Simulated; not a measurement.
# CdIn2: a trial structure relaxed

Aim: relax CdIn2 from this start, CaC2 type (I4/mmm, No. 139), and see where it ends.

Computed with an electronic-structure code (DFT PBE, scalar-relativistic, plane waves, PAW, unless a step's input says otherwise).

1 further run of the same task is left out (it didn't finish).

## Step 1: The starting structure

The structure is tetragonal, space group I4/mmm (No. 139). Conventional cell: a = 4.528 Å, b = 4.528 Å, c = 7.427 Å, α = 90.00°, β = 90.00°, γ = 90.00°. Cd (site symmetry 4/mmm) is surrounded by 10 In at 3.02 to 3.28 Å. In (site symmetry 4mm) has 1 In at 1.38 Å as nearest neighbours.

Structure file:

```cif
data_structure
_symmetry_space_group_name_H-M 'P 1'
_symmetry_Int_Tables_number 1
_cell_length_a 4.9032
_cell_length_b 4.9032
_cell_length_c 4.9032
_cell_angle_alpha 124.999
_cell_angle_beta 124.999
_cell_angle_gamma 81.541
_cell_volume 76.14
loop_
_atom_site_label
_atom_site_type_symbol
_atom_site_fract_x
_atom_site_fract_y
_atom_site_fract_z
_atom_site_occupancy
Cd1 Cd 0.00000 0.00000 0.00000 1
In1 In 0.59300 0.59300 0.00000 1
In2 In 0.40700 0.40700 0.00000 1
```

## Step 2: Quick check of gap, pressure and forces

input.yaml reads:

```yaml
crystal:
  lattice:
    - [-2.2641222109, 2.2641222109, 3.7133932405]
    - [2.2641222109, -2.2641222109, 3.7133932405]
    - [2.2641222109, 2.2641222109, -3.7133932405]
  atoms:
    - { symbol: Cd, position: [0.0, 0.0, 0.0] }
    - { symbol: In, position: [0.593, 0.593, 0.0] }
    - { symbol: In, position: [0.407, 0.407, 0.0] }
basis:
  ecutwfc: 420
kpoints:
  mp_grid: { grid: [6, 6, 6] }
hamiltonian:
  xc: pbe
scf:
  occupations: { method: gaussian, width: 0.1 }
  lower_state_search: "off"
output:
  forces: true
  stress: true
  eigenvalues: true
```

Launch:

```sh
> dft run input.yaml --threads 1 --pin off --max-ram 2560MiB --backend cpu --events-out ev --progress --plain --runs-dir out
```

The program printed, cut to the lines that bear on the results:

```text
[...]
SCF converged after 8 iterations
Free energy (F): -19401.851112 eV
[...]
E sigma→0 (E₀):  -19401.848256 eV
Entropy (-TS):   -0.005712 eV (-1.904 meV/atom)
Fermi energy:    10.926447 eV
[...]
--- Forces (eV/Å), atoms counted from 1 ---
  atom   1  Cd     0.00000000    -0.00000000    -0.00000000
  atom   2  In    -0.00000000     0.00000000   168.43458928
  atom   3  In     0.00000000     0.00000000  -168.43458928
[...]
--- Stress (GPa, compression-positive) ---
       -0.603207      -0.000000       0.000000
       -0.000000      -0.603207      -0.000000
        0.000000      -0.000000     489.739599
  P = ⅓ Tr σ = 162.8444 GPa (1628.444 kbar)
--- Band table (eV; the first three rows and the last of 30) ---
[...]
```

Run time: 5.2 s. Hardware: 1 thread of Arm Neoverse V1, shared host; peak memory 0.37 GiB.

From the probe: pressure 162.8 GPa, largest force 168.43 eV/Å, gap on this mesh none (metal). With stress or forces this large, a rough relaxation on a coarse mesh goes ahead of the careful one.

## Step 3: Coarse relaxation

Edit input.yaml of step 2 so:

```diff
@@ -22 +22,6 @@
   eigenvalues: true
+relax:
+  adjacent_minimum: "off"
+  f_tol: 0.04
+  max_steps: 70
+  cell: { stress_tol: 0.4 }
```

Launch:

```sh
> dft run input.yaml --threads 1 --pin off --max-ram 2560MiB --backend cpu --events-out ev --progress --plain --runs-dir out
```

The program printed:

```text
Warning: RAYON_NUM_THREADS=1 ignored (pool sized by the plan → 1); use --threads N
Engine: dft, aarch64-unknown-linux-gnu
Pseudopotentials: kind: paw
Pseudopotential: Cd, paw, valence charge 20, recommended cutoff 420 eV (normal), Cd.paw
Pseudopotential: In, paw, valence charge 13, recommended cutoff 420 eV (normal), In.paw
Functional definition: PBE
  parameter kappa = 0.804
  parameter beta = 0.06672455060314922
  exchange = pbe_x(kappa = kappa, mu = beta*pi^2/3)
  correlation = pbe_c(beta = beta)
Crystal: 3 atoms, lattice volume = 76.143 Å³
Basis set: ecut = 420 eV, 1493 PW (Γ), exchange–correlation on 72×72×72 points (8 copies of the dense FFT grid, shifted against one another)
Bands: 28, of which v1, the nominal top of the filled ones, is band 23 counted from 1 (22 counted from 0)
Symmetry: 16 space group operations
Space group: I4/mmm (ITA 139), of the structure as read, at distance tolerance 4.2e-5 Å
k-points: 30 of 216
Non-local potential: Cd, projectors of the file, l = 0: 3, l = 1: 2, l = 2: 2, l = 3: 1
Non-local potential: In, projectors of the file, l = 0: 2, l = 1: 2, l = 2: 2, l = 3: 2
PAW form: soft (Blöchl's): semilocal exchange-correlation on the pseudo side does not see the compensation charge
PAW one-centre angular grid: Cd, 590 points (default); XC on 64 Gauss nodes
PAW one-centre angular grid: In, 590 points (default); XC on 64 Gauss nodes
Initial density: superposition of atomic densities (neutral atoms: chi_scale 0, normalization atom), corrected by the library's trained network
Initial wavefunctions: pseudopotential atomic-orbital guess
Functional: x = pbe(κ = 0.804, μ = 0.2195149727645171), c = pbe(β = 0.06672455060314922)
SCF iter   1: F=—  HF=-19402.927939 eV  |F-HF|=—  |Δ(HF+E_count)|=         —  Δρ=5.31e-2  dr2=1.76e0  ethr=1.77e-3  ⟨swp⟩=6.6  Hψ=4695  notcnv=0
preconditioner: auto → none  [insulator: Δε(μ)=0.126 eV  Ē_g=17.470 eV  σ=0.100 eV  W_gap=0.52  n_scr=14 (ndim 8)  ℏωp=26.2 eV  f_vac=0.001  D(μ)=1.05/eV (n_scr^D=0)  ε∞_Penn≈3.3]
SCF iter   2: F=—  HF=-19401.990733 eV  |F-HF|=—  |Δ(HF+E_count)|=   9.37e-1  Δρ=2.22e-2  dr2=2.35e-1  ethr=1.77e-3  ⟨swp⟩=3.0  Hψ=1903  notcnv=0  defer=20
SCF iter   3: F=—  HF=-19401.872514 eV  |F-HF|=—  |Δ(HF+E_count)|=   1.18e-1  Δρ=8.08e-3  dr2=4.52e-2  ethr=5.12e-4  ⟨swp⟩=2.9  Hψ=1648  notcnv=0  defer=20
SCF iter   4: F=—  HF=-19401.851288 eV  |F-HF|=—  |Δ(HF+E_count)|=   2.12e-2  Δρ=1.68e-3  dr2=1.84e-3  ethr=9.82e-5  ⟨swp⟩=2.0  Hψ=1516  notcnv=0  defer=20
SCF iter   5: F=—  HF=-19401.851101 eV  |F-HF|=—  |Δ(HF+E_count)|=   1.87e-4  Δρ=6.38e-4  dr2=2.68e-4  ethr=4.01e-6  ⟨swp⟩=2.0  Hψ=1524  notcnv=0  defer=20
SCF iter   6: F=—  HF=-19401.851126 eV  |F-HF|=—  |Δ(HF+E_count)|=   2.53e-5  Δρ=2.20e-4  dr2=1.62e-5  ethr=5.83e-7  ⟨swp⟩=2.0  Hψ=1176  notcnv=0  defer=20
SCF iter   7: F=—  HF=-19401.851111 eV  |F-HF|=—  |Δ(HF+E_count)|=   1.53e-5  Δρ=4.63e-5  dr2=6.95e-7  ethr=3.52e-8  ⟨swp⟩=2.0  Hψ=1414  notcnv=0  defer=20
SCF iter   8: F=-19401.851112 eV  HF=-19401.851112 eV  |F-HF|=1.26e-8  |Δ(HF+E_count)|=   1.19e-6  Δρ=5.63e-6  dr2=9.60e-9  ethr=2.17e-10  ⟨swp⟩=12.0  Hψ=5090  notcnv=0
SCF 1 converged in 8 iterations: F = -19401.851112 eV  dr2 = 9.60e-9
relax step   1: F+E_penalty+E_count = -19401.85111192 eV  Δ(F+E_penalty+E_count) = +0.000e0 eV  max|allowed force component| = 1.684e2 eV/Å  Δτ_max = 0.0000 Å  P = +162.844 GPa  Ω = 76.143 Å³  (8 SCF iters, dr2 threshold 1.00e-7 eV, accepted)
Crystal: 3 atoms, lattice volume = 77.284 Å³
Basis set: ecut = 420 eV, 1533 PW (Γ), exchange–correlation on 72×72×72 points (8 copies of the dense FFT grid, shifted against one another)
Initial density: handed on by an earlier stage of this run
Initial wavefunctions: those handed on with the density
iter 1 solved again at ethr=1.09e-3 eV; its pass at ethr=3.10e-3 eV (dr2=5.00e-1 eV) is discarded
SCF iter   1: F=—  HF=-19439.673526 eV  |F-HF|=—  |Δ(HF+E_count)|=         —  Δρ=3.69e-2  dr2=5.00e-1  ethr=1.09e-3  ⟨swp⟩=1.0  Hψ=5419  notcnv=0
preconditioner: auto → Kerker (q_TF=auto, 2.502 Å⁻¹)  [metal: Δε(μ)=0.046 eV  Ē_g=15.188 eV  σ=0.100 eV  W_gap=0.25  n_scr=14 (ndim 8)  ℏωp=26.0 eV  f_vac=0.007  D(μ)=2.02/eV (n_scr^D=14)]
SCF iter   2: F=—  HF=-19439.356628 eV  |F-HF|=—  |Δ(HF+E_count)|=   3.17e-1  Δρ=1.69e-2  dr2=9.51e-2  ethr=1.09e-3  ⟨swp⟩=3.0  Hψ=1628  notcnv=0
SCF iter   3: F=—  HF=-19439.322662 eV  |F-HF|=—  |Δ(HF+E_count)|=   3.40e-2  Δρ=4.46e-3  dr2=1.26e-2  ethr=2.07e-4  ⟨swp⟩=2.0  Hψ=1710  notcnv=0  defer=11
SCF iter   4: F=—  HF=-19439.322084 eV  |F-HF|=—  |Δ(HF+E_count)|=   5.78e-4  Δρ=8.36e-4  dr2=1.11e-3  ethr=2.74e-5  ⟨swp⟩=1.8  Hψ=1288  notcnv=0  defer=11
SCF iter   5: F=—  HF=-19439.321986 eV  |F-HF|=—  |Δ(HF+E_count)|=   9.80e-5  Δρ=2.29e-4  dr2=5.48e-5  ethr=2.41e-6  ⟨swp⟩=2.3  Hψ=1104  notcnv=0  defer=11
SCF iter   6: F=—  HF=-19439.321973 eV  |F-HF|=—  |Δ(HF+E_count)|=   1.37e-5  Δρ=9.46e-5  dr2=1.12e-5  ethr=1.19e-7  ⟨swp⟩=2.0  Hψ=1393  notcnv=0  defer=11
SCF iter   7: F=—  HF=-19439.321974 eV  |F-HF|=—  |Δ(HF+E_count)|=   1.38e-6  Δρ=4.35e-5  dr2=1.42e-6  ethr=2.43e-8  ⟨swp⟩=2.1  Hψ=1132  notcnv=0  defer=11
SCF iter   8: F=-19439.321974 eV  HF=-19439.321974 eV  |F-HF|=1.14e-7  |Δ(HF+E_count)|=   1.65e-7  Δρ=1.51e-5  dr2=1.69e-7  ethr=6.52e-10  ⟨swp⟩=7.7  Hψ=3792  notcnv=0
SCF 2 converged in 8 iterations: F = -19439.321974 eV  dr2 = 1.69e-7
relax step   2: F+E_penalty+E_count = -19439.32197408 eV  Δ(F+E_penalty+E_count) = -3.747e1 eV  max|allowed force component| = 4.030e1 eV/Å  Δτ_max = 0.1950 Å  P = +50.290 GPa  Ω = 77.284 Å³  energy of the carried Pulay correction = -1.449e-2 eV  (8 SCF iters, dr2 threshold 3.00e-7 eV, accepted)
Crystal: 3 atoms, lattice volume = 81.121 Å³
Basis set: ecut = 420 eV, 1629 PW (Γ), exchange–correlation on 72×72×72 points (8 copies of the dense FFT grid, shifted against one another)
iter 1 solved again at ethr=8.25e-5 eV; its pass at ethr=3.10e-3 eV (dr2=3.79e-2 eV) is discarded
SCF iter   1: F=—  HF=-19444.169079 eV  |F-HF|=—  |Δ(HF+E_count)|=         —  Δρ=8.13e-3  dr2=3.79e-2  ethr=8.25e-5  ⟨swp⟩=1.4  Hψ=4948  notcnv=0
preconditioner: auto → Kerker (q_TF=auto, 2.482 Å⁻¹)  [metal: Δε(μ)=0.144 eV  Ē_g=14.874 eV  σ=0.100 eV  W_gap=0.49  n_scr=14 (ndim 8)  ℏωp=25.4 eV  f_vac=0.001  D(μ)=1.41/eV (n_scr^D=10)]
SCF iter   2: F=—  HF=-19444.156834 eV  |F-HF|=—  |Δ(HF+E_count)|=   1.22e-2  Δρ=3.53e-3  dr2=7.02e-3  ethr=8.24e-5  ⟨swp⟩=2.0  Hψ=1325  notcnv=0
preconditioner: auto → none  [insulator: Δε(μ)=0.150 eV  Ē_g=14.863 eV  σ=0.100 eV  W_gap=0.51  n_scr=14 (ndim 8)  ℏωp=25.4 eV  f_vac=0.001  D(μ)=1.45/eV (n_scr^D=10)  ε∞_Penn≈3.9]
SCF iter   3: F=—  HF=-19444.155426 eV  |F-HF|=—  |Δ(HF+E_count)|=   1.41e-3  Δρ=5.98e-4  dr2=2.24e-4  ethr=1.53e-5  ⟨swp⟩=2.0  Hψ=1408  notcnv=0
SCF iter   4: F=—  HF=-19444.155484 eV  |F-HF|=—  |Δ(HF+E_count)|=   5.85e-5  Δρ=4.28e-4  dr2=1.71e-4  ethr=4.88e-7  ⟨swp⟩=2.0  Hψ=1501  notcnv=0
SCF iter   5: F=—  HF=-19444.155428 eV  |F-HF|=—  |Δ(HF+E_count)|=   5.65e-5  Δρ=4.16e-5  dr2=9.34e-7  ethr=3.71e-7  ⟨swp⟩=2.4  Hψ=1510  notcnv=0
SCF iter   6: F=-19444.155428 eV  HF=-19444.155428 eV  |F-HF|=5.37e-8  |Δ(HF+E_count)|=   3.69e-7  Δρ=1.63e-5  dr2=1.40e-7  ethr=6.52e-10  ⟨swp⟩=6.7  Hψ=3863  notcnv=0
SCF 3 converged in 6 iterations: F = -19444.155428 eV  dr2 = 1.40e-7
relax step   3: F+E_penalty+E_count = -19444.15542828 eV  Δ(F+E_penalty+E_count) = -4.833e0 eV  max|allowed force component| = 2.237e1 eV/Å  Δτ_max = 0.0352 Å  P = +27.484 GPa  Ω = 81.121 Å³  energy of the carried Pulay correction = -6.070e-2 eV  (6 SCF iters, dr2 threshold 3.00e-7 eV, accepted)
[... from here on, the SCF cycles and remarks between the steps are left out ...]
relax step   4: F+E_penalty+E_count = -19447.44976828 eV  Δ(F+E_penalty+E_count) = -3.294e0 eV  max|allowed force component| = 9.976e0 eV/Å  Δτ_max = 0.0601 Å  P = +11.858 GPa  Ω = 83.991 Å³  energy of the carried Pulay correction = -9.295e-2 eV  (7 SCF iters, dr2 threshold 3.00e-7 eV, accepted)
relax step   5: F+E_penalty+E_count = -19448.76731715 eV  Δ(F+E_penalty+E_count) = -1.318e0 eV  max|allowed force component| = 5.002e0 eV/Å  Δτ_max = 0.0590 Å  P = +5.598 GPa  Ω = 85.362 Å³  energy of the carried Pulay correction = -1.077e-1 eV  (7 SCF iters, dr2 threshold 3.00e-7 eV, accepted)
relax step   6: F+E_penalty+E_count = -19449.45713266 eV  Δ(F+E_penalty+E_count) = -6.898e-1 eV  max|allowed force component| = 2.233e0 eV/Å  Δτ_max = 0.0636 Å  P = +2.097 GPa  Ω = 85.934 Å³  energy of the carried Pulay correction = -1.138e-1 eV  (6 SCF iters, dr2 threshold 3.00e-7 eV, accepted)
relax step   7: F+E_penalty+E_count = -19449.74965107 eV  Δ(F+E_penalty+E_count) = -2.925e-1 eV  max|allowed force component| = 9.874e-1 eV/Å  Δτ_max = 0.0552 Å  P = +0.610 GPa  Ω = 85.670 Å³  energy of the carried Pulay correction = -1.110e-1 eV  (6 SCF iters, dr2 threshold 3.00e-7 eV, accepted)
relax step   8: F+E_penalty+E_count = -19449.90682751 eV  Δ(F+E_penalty+E_count) = -1.572e-1 eV  max|allowed force component| = 3.488e-1 eV/Å  Δτ_max = 0.0370 Å  P = -0.668 GPa  Ω = 83.291 Å³  energy of the carried Pulay correction = -8.526e-2 eV  (6 SCF iters, dr2 threshold 3.00e-7 eV, accepted)
relax step   9: F+E_penalty+E_count = -19449.92605245 eV  Δ(F+E_penalty+E_count) = -1.922e-2 eV  max|allowed force component| = 2.563e-1 eV/Å  Δτ_max = 0.0139 Å  P = -0.403 GPa  Ω = 82.712 Å³  energy of the carried Pulay correction = -7.881e-2 eV  (5 SCF iters, dr2 threshold 3.00e-7 eV, accepted)
relax step  10: F+E_penalty+E_count = -19449.92570765 eV  Δ(F+E_penalty+E_count) = +3.448e-4 eV  max|allowed force component| = 1.832e-3 eV/Å  Δτ_max = 0.0438 Å  P = -0.618 GPa  Ω = 83.873 Å³  energy of the carried Pulay correction = -9.167e-2 eV  (6 SCF iters, dr2 threshold 3.00e-7 eV, accepted)
relax step  11: F+E_penalty+E_count = -19449.94534899 eV  Δ(F+E_penalty+E_count) = -1.964e-2 eV  max|allowed force component| = 6.892e-3 eV/Å  Δτ_max = 0.0037 Å  P = +0.304 GPa  Ω = 82.258 Å³  energy of the carried Pulay correction = -7.370e-2 eV  (5 SCF iters, dr2 threshold 3.00e-7 eV, accepted)
relax step  12: F+E_penalty+E_count = -19449.94275714 eV  Δ(F+E_penalty+E_count) = +2.592e-3 eV  max|allowed force component| = 4.238e-4 eV/Å  Δτ_max = 0.0024 Å  P = +0.010 GPa  Ω = 82.564 Å³  energy of the carried Pulay correction = -7.715e-2 eV  (4 SCF iters, dr2 threshold 3.00e-7 eV, accepted)
relax step  13: F+E_penalty+E_count = -19449.99742648 eV  Δ(F+E_penalty+E_count) = -5.467e-2 eV  max|allowed force component| = 3.793e-3 eV/Å  Δτ_max = 0.0000 Å  P = -0.574 GPa  Ω = 82.564 Å³  stress off target by 1.61e0 GPa  SCF on the basis re-selected at this cell (its energy is not comparable with the rows above)  (6 SCF iters)
relax step  14: F+E_penalty+E_count = -19450.05221171 eV  Δ(F+E_penalty+E_count) = -5.479e-2 eV  max|allowed force component| = 5.289e-3 eV/Å  Δτ_max = 0.0061 Å  P = +0.489 GPa  Ω = 78.272 Å³  energy of the carried Pulay correction = +1.239e-3 eV  (6 SCF iters, dr2 threshold 3.00e-7 eV, accepted)
relax step  15: F+E_penalty+E_count = -19450.06426167 eV  Δ(F+E_penalty+E_count) = -1.205e-2 eV  max|allowed force component| = 5.978e-2 eV/Å  Δτ_max = 0.0024 Å  P = +1.294 GPa  Ω = 76.719 Å³  energy of the carried Pulay correction = +1.723e-3 eV  (5 SCF iters, dr2 threshold 3.00e-7 eV, accepted)
relax step  16: F+E_penalty+E_count = -19450.07774440 eV  Δ(F+E_penalty+E_count) = -1.348e-2 eV  max|allowed force component| = 4.731e-2 eV/Å  Δτ_max = 0.0072 Å  P = +0.970 GPa  Ω = 77.228 Å³  energy of the carried Pulay correction = +1.585e-3 eV  (5 SCF iters, dr2 threshold 3.00e-7 eV, accepted)
relax step  17: F+E_penalty+E_count = -19450.08646196 eV  Δ(F+E_penalty+E_count) = -8.718e-3 eV  max|allowed force component| = 4.286e-2 eV/Å  Δτ_max = 0.0002 Å  P = +0.017 GPa  Ω = 79.152 Å³  energy of the carried Pulay correction = +1.003e-3 eV  (5 SCF iters, dr2 threshold 3.00e-7 eV, accepted)
relax step  18: F+E_penalty+E_count = -19450.08780761 eV  Δ(F+E_penalty+E_count) = -1.346e-3 eV  max|allowed force component| = 1.215e-2 eV/Å  Δτ_max = 0.0103 Å  P = -0.023 GPa  Ω = 79.166 Å³  energy of the carried Pulay correction = +1.001e-3 eV  (4 SCF iters, dr2 threshold 3.00e-7 eV, accepted)
iter 1 solved again at ethr=3.03e-8 eV; its pass at ethr=3.10e-3 eV (dr2=1.39e-5 eV) is discarded
SCF iter   1: F=—  HF=-19450.086817 eV  |F-HF|=—  |Δ(HF+E_count)|=         —  Δρ=1.65e-4  dr2=3.35e-6  ethr=3.03e-8  ⟨swp⟩=3.4  Hψ=5536  notcnv=0
SCF iter   2: F=—  HF=-19450.086829 eV  |F-HF|=—  |Δ(HF+E_count)|=   1.22e-5  Δρ=8.39e-5  dr2=9.13e-7  ethr=7.28e-9  ⟨swp⟩=3.0  Hψ=1678  notcnv=0
SCF iter   3: F=—  HF=-19450.086831 eV  |F-HF|=—  |Δ(HF+E_count)|=   1.80e-6  Δρ=1.33e-5  dr2=3.34e-8  ethr=1.98e-9  ⟨swp⟩=2.8  Hψ=1428  notcnv=0
SCF iter   4: F=-19450.086831 eV  HF=-19450.086831 eV  |F-HF|=8.55e-10  |Δ(HF+E_count)|=   3.68e-8  Δρ=1.47e-6  dr2=1.00e-9  ethr=4.17e-12  ⟨swp⟩=3.4  Hψ=3780  notcnv=0
SCF 19 converged in 4 iterations: F = -19450.086831 eV  dr2 = 1.00e-9
relax step  19: F+E_penalty+E_count = -19450.08683071 eV  Δ(F+E_penalty+E_count) = +9.769e-4 eV  max|allowed force component| = 1.213e-2 eV/Å  Δτ_max = 0.0000 Å  P = -0.034 GPa  Ω = 79.166 Å³  stress off target by 3.87e-2 GPa  SCF on the basis re-selected at this cell (its energy is not comparable with the rows above)  (4 SCF iters)
basis re-selected at this cell: Δ(F+E_penalty+E_count) = +9.769e-4 eV, ΔP = -0.011 GPa vs the last step (what re-selecting the basis moved, of the pressure what is left beyond the Pulay correction that the steps carried, after the strain that the cell walked since its last selection, with what the two solves' SCF thresholds leave and, on support functions, any second-order correction that the steps lacked; it is no measure of the basis error at this ecutwfc). This SCF's stress stands 3.87e-2 GPa from its target on what of the cell is left free (relax.cell.stress_tol is 4.00e-1 GPa) and its largest allowed force component is 1.21e-2 eV/Å (relax.f_tol is 4.00e-2 eV/Å): within both
SCF converged after 4 iterations
Free energy (F): -19450.086831 eV
Harris-Foulkes:  -19450.086831 eV  (|F-HF|=8.55e-10)
Internal energy: -19450.084479 eV  (E = F + TS)
E sigma→0 (E₀):  -19450.085655 eV
Entropy (-TS):   -0.002352 eV (-0.784 meV/atom)
Fermi energy:    10.441505 eV
--- Per-component energies (eV) ---
  E_band       = -511.077110
  E_kinetic    = 986.553375
  E_local      = -5639.375869  (includes V_loc(G=0)·N_el)
  E_nonlocal   = 764.265472
  E_hartree    = 2467.731636
  E_xc         = -608.363662
  E_vxc        = -421.062092  (∫ρ·V_xc dr)
  E_paw        = -12386.667554  (= ΣΔE_a)
  E_vpaw       = -1136.922101  (= ΣTr[D̂ρ^β])
  E_aug_tail   = 0.000066  (compensation charges beyond the density's cutoff)
  E_ewald      = -5034.227943
  E_smearing   = -0.002352  (= −TS)
  E_closure    = 0.000000  (closes the sum)
  Σ components = -19450.086831   (vs F -19450.086831, Δ=0.00e0)
--- Forces (eV/Å), atoms counted from 1 ---
  atom   1  Cd    -0.00000000    -0.00000000    -0.00000000
  atom   2  In     0.00000000     0.00000000     0.01213271
  atom   3  In     0.00000000    -0.00000000    -0.01213271
  max |Σ_I F_I| component: 1.39e-17 eV/Å
--- Stress (GPa, compression-positive) ---
       -0.038706       0.000000       0.000000
        0.000000      -0.038706      -0.000000
        0.000000       0.000000      -0.024996
  P = ⅓ Tr σ = -0.0341 GPa (-0.341 kbar)
--- Band table (eV; the first three rows and the last of 30) ---
  k-point 0: bands = ["-92.2612", "-53.3147", "-53.3147", "-53.3123", "-4.1304", "-4.1224", "-4.0448", "-4.0302", "-4.0302", "-4.0095", "-3.9586", "-3.9586", "-3.9526", "-3.8606", "1.5367", "1.7705", "1.7730", "1.8561", "1.8561", "1.9097", "8.2227", "8.8262", "12.6786", "12.8228", "12.8228", "13.3067", "13.4918", "13.4918"]
  k-point 1: bands = ["-92.2612", "-53.3148", "-53.3148", "-53.3122", "-4.1560", "-4.1003", "-4.0581", "-4.0547", "-4.0238", "-3.9884", "-3.9743", "-3.9559", "-3.9216", "-3.8480", "1.7396", "1.8234", "1.8345", "1.8372", "1.8374", "2.2055", "8.5921", "9.3758", "10.1778", "10.5624", "11.3525", "12.0004", "16.0365", "16.4499"]
  k-point 2: bands = ["-92.2612", "-53.3150", "-53.3150", "-53.3122", "-4.1889", "-4.0743", "-4.0593", "-4.0534", "-4.0084", "-3.9886", "-3.9730", "-3.9465", "-3.9195", "-3.8367", "1.6797", "1.7849", "1.8194", "1.8381", "1.9436", "3.9316", "7.7963", "8.9318", "9.8297", "10.3635", "10.9708", "11.0302", "11.2267", "17.2795"]
  k-point 29: bands = ["-92.2612", "-53.3147", "-53.3147", "-53.3122", "-4.1867", "-4.1464", "-4.1085", "-4.0974", "-4.0974", "-3.9375", "-3.8876", "-3.8876", "-3.8745", "-3.8645", "1.7512", "1.7712", "1.8838", "1.8838", "1.9088", "2.9564", "3.7217", "11.1006", "11.1006", "11.3391", "15.3748", "15.4555", "17.3605", "17.9302"]
--- Relaxed structure (17 steps of the walk, 17 accepted, 2 SCFs on fresh bases) ---
  F+E_penalty+E_count = -19450.08683071 eV   max|allowed force component| = 1.213e-2 eV/Å   (the final SCF, on the basis selected at the relaxed cell)
  cell:  # Å, volume = 79.1661 Å³
    - [-2.003985114319478, 2.003985114319478, 4.928221942482145]
    - [2.003985114319478, -2.003985114319478, 4.928221942482145]
    - [2.003985114319478, 2.003985114319478, -4.928221942482145]
  atoms:
    - { symbol: Cd, position: [2.726276785116421e-18, 2.7262767851164144e-18, -6.569310590550082e-33] }
    - { symbol: In, position: [0.6657960773239825, 0.6657960773239825, 2.8974568837618586e-33] }
    - { symbol: In, position: [0.33420392267601723, 0.33420392267601723, 2.849968275181265e-33] }
```

It took 87 s on 1 thread of Arm Neoverse V1, shared host; peak memory 0.41 GiB.

The steps of the relaxation:

```csv
step,E - E(step 1) (eV/cell),largest force component (eV/Å),pressure (GPa),volume (Å³)
1,0.0000,168.4346,162.84,76.14
2,-37.4709,40.3016,50.29,77.28
3,-42.3043,22.3669,27.48,81.12
4,-45.5987,9.9756,11.86,83.99
5,-46.9162,5.0016,5.60,85.36
6,-47.6060,2.2325,2.10,85.93
7,-47.8985,0.9874,0.61,85.67
8,-48.0557,0.3488,-0.67,83.29
9,-48.0749,0.2563,-0.40,82.71
10,-48.0746,0.0018,-0.62,83.87
11,-48.0942,0.0069,0.30,82.26
12,-48.0916,0.0004,0.01,82.56
13,-48.1463,0.0038,-0.57,82.56
14,-48.2011,0.0053,0.49,78.27
15,-48.2131,0.0598,1.29,76.72
16,-48.2266,0.0473,0.97,77.23
17,-48.2353,0.0429,0.02,79.15
18,-48.2367,0.0121,-0.02,79.17
19,-48.2357,0.0121,-0.03,79.17
```

Step 1 is the start. Steps 13, 19 each repeat the geometry before them on a plane-wave basis chosen anew, so the energy can jump there without any move. The walk judges its steps with a correction for the finite basis (Pulay term) that this column leaves out, so accepted steps can climb here and lower ones be refused.

Lengths and angles in the start's conventional setting:

|  | before | after | change |
| --- | --- | --- | --- |
| a (Å) | 4.528 | 4.008 | -11.5 % |
| b (Å) | 4.528 | 4.008 | -11.5 % |
| c (Å) | 7.427 | 9.856 | +32.7 % |
| volume (Å³/atom) | 25.38 | 26.39 | +4.0 % |
| shortest distance (Å) | 1.381 | 3.268 | +136.6 % |
| space group (0.01 Å) | I4/mmm | I4/mmm | same |

The run keeps the 16 symmetry operations of the start, so it could not have lowered the symmetry.

(Continued in part 2 of 2.)
